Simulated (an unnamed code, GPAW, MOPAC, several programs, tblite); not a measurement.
**Many methods on one cell: PdOS (Janus 1T monolayer)**

A free-standing Janus 1T monolayer of PdOS, relaxed with r2SCAN in the unnamed code, was computed with several methods. The sheet's in-plane cell has a = 3.290 Å, b = 3.290 Å (γ = 120.0°), and its outermost atoms lie 2.22 Å apart along the normal. Pd is surrounded by 3 O at 2.13 Å and 3 S at 2.28 Å; O is surrounded by 3 Pd at 2.13 Å; S is surrounded by 3 Pd at 2.28 Å. The cell comes from a prototype generator: it can be a known phase or a hypothetical one. Spin polarisation is off.

```xyz
3
Lattice="3.2895 0.0000 0.0000 -1.6448 2.8488 0.0000 0.0000 0.0000 29.1641" Properties=species:S:1:pos:R:3 pbc="T T F"
Pd    0.0000    0.0000    9.1005
O     0.0000    1.8992   10.0620
S     1.6448    0.9496    7.8376
```
Two periodic directions, a and b.

Gaps and times are for a single point on this cell. Times are rough, from shared hosts (Arm Neoverse V2), and each method has its own mesh and cell size. PM6 (MOPAC), PM7 (MOPAC), GFN1-xTB (tblite), GFN2-xTB (tblite) treat a cluster of cells at its zone centre, which samples few k points: where these miss a band edge, the gap comes out too large for that reason alone. Gaps from k meshes are read at a limited set of points (mesh, symmetry points, PBE's band edges), so each method's own least gap may be somewhat smaller. xTB and the PM methods were fitted mostly to molecules, and can miss a solid's gap by electronvolts. Minimal bases can be far off for gaps. GLLB-SC's gap includes the derivative discontinuity. d marks a direct gap, i an indirect one (no mark: not told apart).

| method | kind | gap (eV) | atoms computed | processor time |
| --- | --- | --- | --- | --- |
| GFN1-xTB (tblite) | tight binding | 1.64 | 27 | – |
| GFN2-xTB (tblite) | tight binding | 1.26 | 27 | – |
| PM6 (MOPAC) | semi-empirical | 6.07 | 27 | – |
| light PBE (260 eV and a coarse mesh) | light plane-wave | 0.79 i | 3 | 3.4 s |
| PBE | semilocal | 0.83 i | 3 | 13 s |
| PM7 (MOPAC) | semi-empirical | 4.44 | 27 | – |
| PBE/single zeta (GPAW) | small basis | 0.75 i | 3 | – |
| r2SCAN | semilocal | 0.99 i | 3 | 32 s |
| GLLB-SC (GPAW) | model potential | 1.54 | 3 | – |

Against r2SCAN (0.99 eV) and with closed or daggered gaps left aside, the nearest gap at the points sampled is that of PBE (-0.16 eV) and the farthest that of PM6 (MOPAC) (+5.08 eV). r2SCAN is only a yardstick of convenience: semilocal gaps usually lie below measured ones, which GLLB-SC and hybrids aim to mend.

Spin-orbit coupling is left out.
